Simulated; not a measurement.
# H on a two-dimensional sheet of WS₂ of the 1H type: a line through a two-coordinate scan, part 2 of 2

Aim: follow the energy of H on a two-dimensional sheet of WS₂ of the 1H type (3 atoms of substrate and one adsorbate in a 1 × 1 cell) along one coordinate, position of H4 along the long diagonal of the hexagonal surface cell, from above S2, with the other held at height of H4 above the plane of S2 = 1.06 Å.

DFT PBE+D3(BJ), scalar-relativistic, plane waves, PAW.

## Step 9: Point (4.26 Å, 1.06 Å)

The input, input.yaml:

```yaml
crystal:
  lattice:
    - [3.1595986028, 0.0, 0.0]
    - [-1.5797993014, 2.7362926558, 0.0]
    - [0.0, 0.0, 20.151882981]
  atoms:
    - { symbol: W, position: [0.0, 0.0, 0.2766958053] }
    - { symbol: S, position: [0.3333333333, 0.6666666667, 0.3548989932] }
    - { symbol: S, position: [0.3333333333, 0.6666666667, 0.1984926175] }
    - { symbol: H, position: [1.1111111111, -0.1111111111, 0.4074995368], spin: 1.0 }
basis:
  ecutwfc: 420
kpoints:
  mp_grid: { grid: [9, 9, 1] }
hamiltonian:
  xc: pbe
  pseudopotentials: { kind: paw, paw: { folder: soft_1 } }
  dispersion: d3bj
scf:
  occupations: { method: gaussian, width: 0.05 }
output:
  forces: true
  eigenvalues: true
  populations: true
magnetization:
  spin_polarized: true
efield:
  axis: 3
  dipole_correction: true
  ramp_width: 0.04
```

The run is started by

```console
$ dft run input.yaml --threads 1 --pin off --max-ram 3072MiB --backend cpu --events-out ev --progress --plain --runs-dir out
```

The program printed (excerpt; [...] marks lines left out):

```text
[...]
at 1 of the mixer's solves, the last at iteration 16, it left a direction of its history that read negative out of its fit and stepped the other way along it
this state was not tested for a lower state beside it, because the mixer in use, unlike msr1, does not test its closes by its own steps (another_mixer; see scf.mixing.algorithm and scf.lower_state_search)
SCF converged after 25 iterations
Magnetization: 0.2488 μB (13.6244 up, 13.3756 down)
Absolute magnetization: 0.2602 μB (∫|ρ↑−ρ↓|, with the PAW one-centre terms)
Spin contamination: 0.0020 ħ² per cell (⟨S²⟩ above its minimum at these occupations)
Per-site moments (μB) at R_I (Å): [(0.055285242719508895, 0.994397054786602), (0.01095613210090627, 0.6654652134799431), (0.002286328969527513, 0.994397054786602), (0.06996967734788548, 0.6654652134799431)]
Free energy (F): -12207.123673 eV
[...]
Work function:   Φ+ = 4.3002 eV   Φ− = 4.6856 eV
Levels:          The Fermi level and band energies are counted from a zero that moves with the ramp; work functions are not
[...]
--- Forces (eV/Å), atoms counted from 1 ---
  atom   1  W     -0.17339929     0.10011213    -1.63847442
  atom   2  S     -0.58241261     0.33625607     1.71560805
  atom   3  S     -0.04443162     0.02565261    -0.02356994
  atom   4  H      0.80024339    -0.46202073    -0.05356909
[...]
--- Band table (eV; the first three rows and the last of 50) ---
  k-point 0 ↑: bands = ["-74.1895", "-38.5128", "-38.3136", "-38.2893", "-15.8030", "-13.9732", "-7.8046", "-4.1205", "-3.3228", "-3.2969", "-2.1984", "-2.0730", "-0.8908", "1.5970", "2.2081", "2.5556", "2.6325", "2.9997"]
[...]
--- Löwdin populations: 4 sites ---
  site symbol       q [e]    m [muB]
     0      W     13.6487     0.0800
     1      S      5.9867     0.0217
     2      S      6.0682     0.0046
     3      H      1.0007     0.1268
  spilling = 0.010953 (of n_electrons = 27.000000)
```

Run time: 21 s. Hardware: 1 thread of Intel Xeon 6975P-C (Granite Rapids), shared host; peak memory 0.5 GiB.

This gives work function 4.30 eV (top face), 4.69 eV (bottom face); dipole along +c 0.018 e·Å per cell.

## Step 10: The run at (4.86 Å, 1.06 Å)

Changes to input.yaml since step 9:

```diff
@@ -9,3 +9,3 @@
     - { symbol: S, position: [0.3333333333, 0.6666666667, 0.1984926175] }
-    - { symbol: H, position: [1.1111111111, -0.1111111111, 0.4074995368], spin: 1.0 }
+    - { symbol: H, position: [1.2222222222, -0.2222222222, 0.4074995368], spin: 1.0 }
 basis:
```

The run is started by

```console
$ dft run input.yaml --threads 1 --pin off --max-ram 3072MiB --backend cpu --events-out ev --progress --plain --runs-dir out
```

The program printed (excerpt; [...] marks lines left out):

```text
[...]
WARN: the starting moments were not kept: the SCF closed with an absolute magnetisation of 1.2e-5 μB, where they sum to 1 μB in size (1 site). That is at most 0.1 of that sum. Measured as dr2_m measures the in/out step, that magnetisation stands 2.2e-11 eV from none, at or under the [...]
SCF converged after 17 iterations
Magnetization: 0.0000 μB (13.5000 up, 13.5000 down)
Absolute magnetization: 0.0000 μB (∫|ρ↑−ρ↓|, with the PAW one-centre terms)
Spin contamination: 0.0000 ħ² per cell (⟨S²⟩ above its minimum at these occupations)
Per-site moments (μB) at R_I (Å): [(4.4232844114636344e-6, 0.994397054786602), (3.117385680746202e-7, 0.5040849722923295), (-6.619655511975943e-7, 0.994397054786602), (5.674563027227068e-7, 0.5040849722923295)]
Free energy (F): -12206.888914 eV
[...]
E sigma→0 (E₀):  -12206.887558 eV
Entropy (-TS):   -0.002710 eV (-0.678 meV/atom)
Fermi energy:    1.603841 eV
Dipole field:    D = 0.084194 V/Å  (p = 0.081064 e·Å, saw-weighted, corrected)
Work function:   Φ+ = 2.7619 eV   Φ− = 4.4586 eV
Levels:          The Fermi level and band energies are counted from a zero that moves with the ramp; work functions are not
[...]
--- Forces (eV/Å), atoms counted from 1 ---
  atom   1  W     -0.04116030     0.02376391    -1.32859989
  atom   2  S      2.35220344    -1.35804529    -3.41539278
  atom   3  S     -0.02821247     0.01628848    -0.19080232
  atom   4  H     -2.28283251     1.31799396     4.93478961
[...]
--- Band table (eV; the first three rows and the last of 50) ---
  k-point 0 ↑: bands = ["-73.7082", "-38.0623", "-37.8401", "-37.7791", "-16.1193", "-13.7310", "-8.5420", "-4.3511", "-2.9891", "-2.9465", "-1.8057", "-1.6836", "-0.6100", "1.8983", "2.3474", "3.0473", "3.0838", "3.0973"]
[...]
--- Löwdin populations: 4 sites ---
  site symbol       q [e]    m [muB]
     0      W     13.6937     0.0000
     1      S      5.9748     0.0000
     2      S      6.0596    -0.0000
     3      H      0.9226     0.0000
  spilling = 0.012940 (of n_electrons = 27.000000)
```

It took 16 s on 1 thread of Intel Xeon 6975P-C (Granite Rapids), shared host; peak memory 0.5 GiB.

From the log: work function 2.76 eV (top face), 4.46 eV (bottom face); dipole along +c 0.081 e·Å per cell.

## Step 11: Results

This closing draws on all 2 parts.

```
position of H4 along the long diagonal of the hexagonal surface cell, from above S2 (Å)  step  energy (eV)  slope (eV per Å)  magnetic moment (μB per cell)  dipole moment (e·Å)
                                                                                   0.00     3         2.35              0.00                           0.00                0.098
                                                                                   0.61     4         0.53             −3.18                           0.00                0.078
                                                                                   1.22     –         0.00              0.69                           0.00                0.018
                                                                                   1.82     5         0.27              0.00                           0.83               −0.001
                                                                                   2.43     6         0.25              0.11                           0.50                0.004
                                                                                   3.04     7         0.49              0.38                           0.83                0.000
                                                                                   3.65     8         0.63              0.00                           0.98               −0.012
                                                                                   4.26     9         0.42             −0.92                           0.25                0.018
                                                                                   4.86    10         0.65              2.64                           0.00                0.081
```

Energies count from the lowest point of the line. Rows without a step come from runs not printed here or follow by symmetry. Slopes come from the forces (and the stress, where the cell changes), not from differences of energies.

In words: Along the line the energy is lowest at 1.22 Å. The line crosses 3 dips; the next, at 2.43 Å, lies 0.25 eV higher. The highest point computed, at 0.00 Å, lies 2.35 eV above the lowest. This is one cut through a surface in two coordinates; it holds the lowest point sampled, which need not be a minimum. Between some neighbouring points the energy changes steeply, from close contacts of the rigid frames or a change of state; the map doesn't tell which. The host is rigid and the atom is kept to this plane, so wells and barriers of the map are not those of diffusion. The gap on the mesh closes on part of the grid. The runs treat W without spin-orbit coupling. Where forces pass 15 eV/Å atoms stand far too close, the PAW spheres overlap strongly and those numbers are rough.
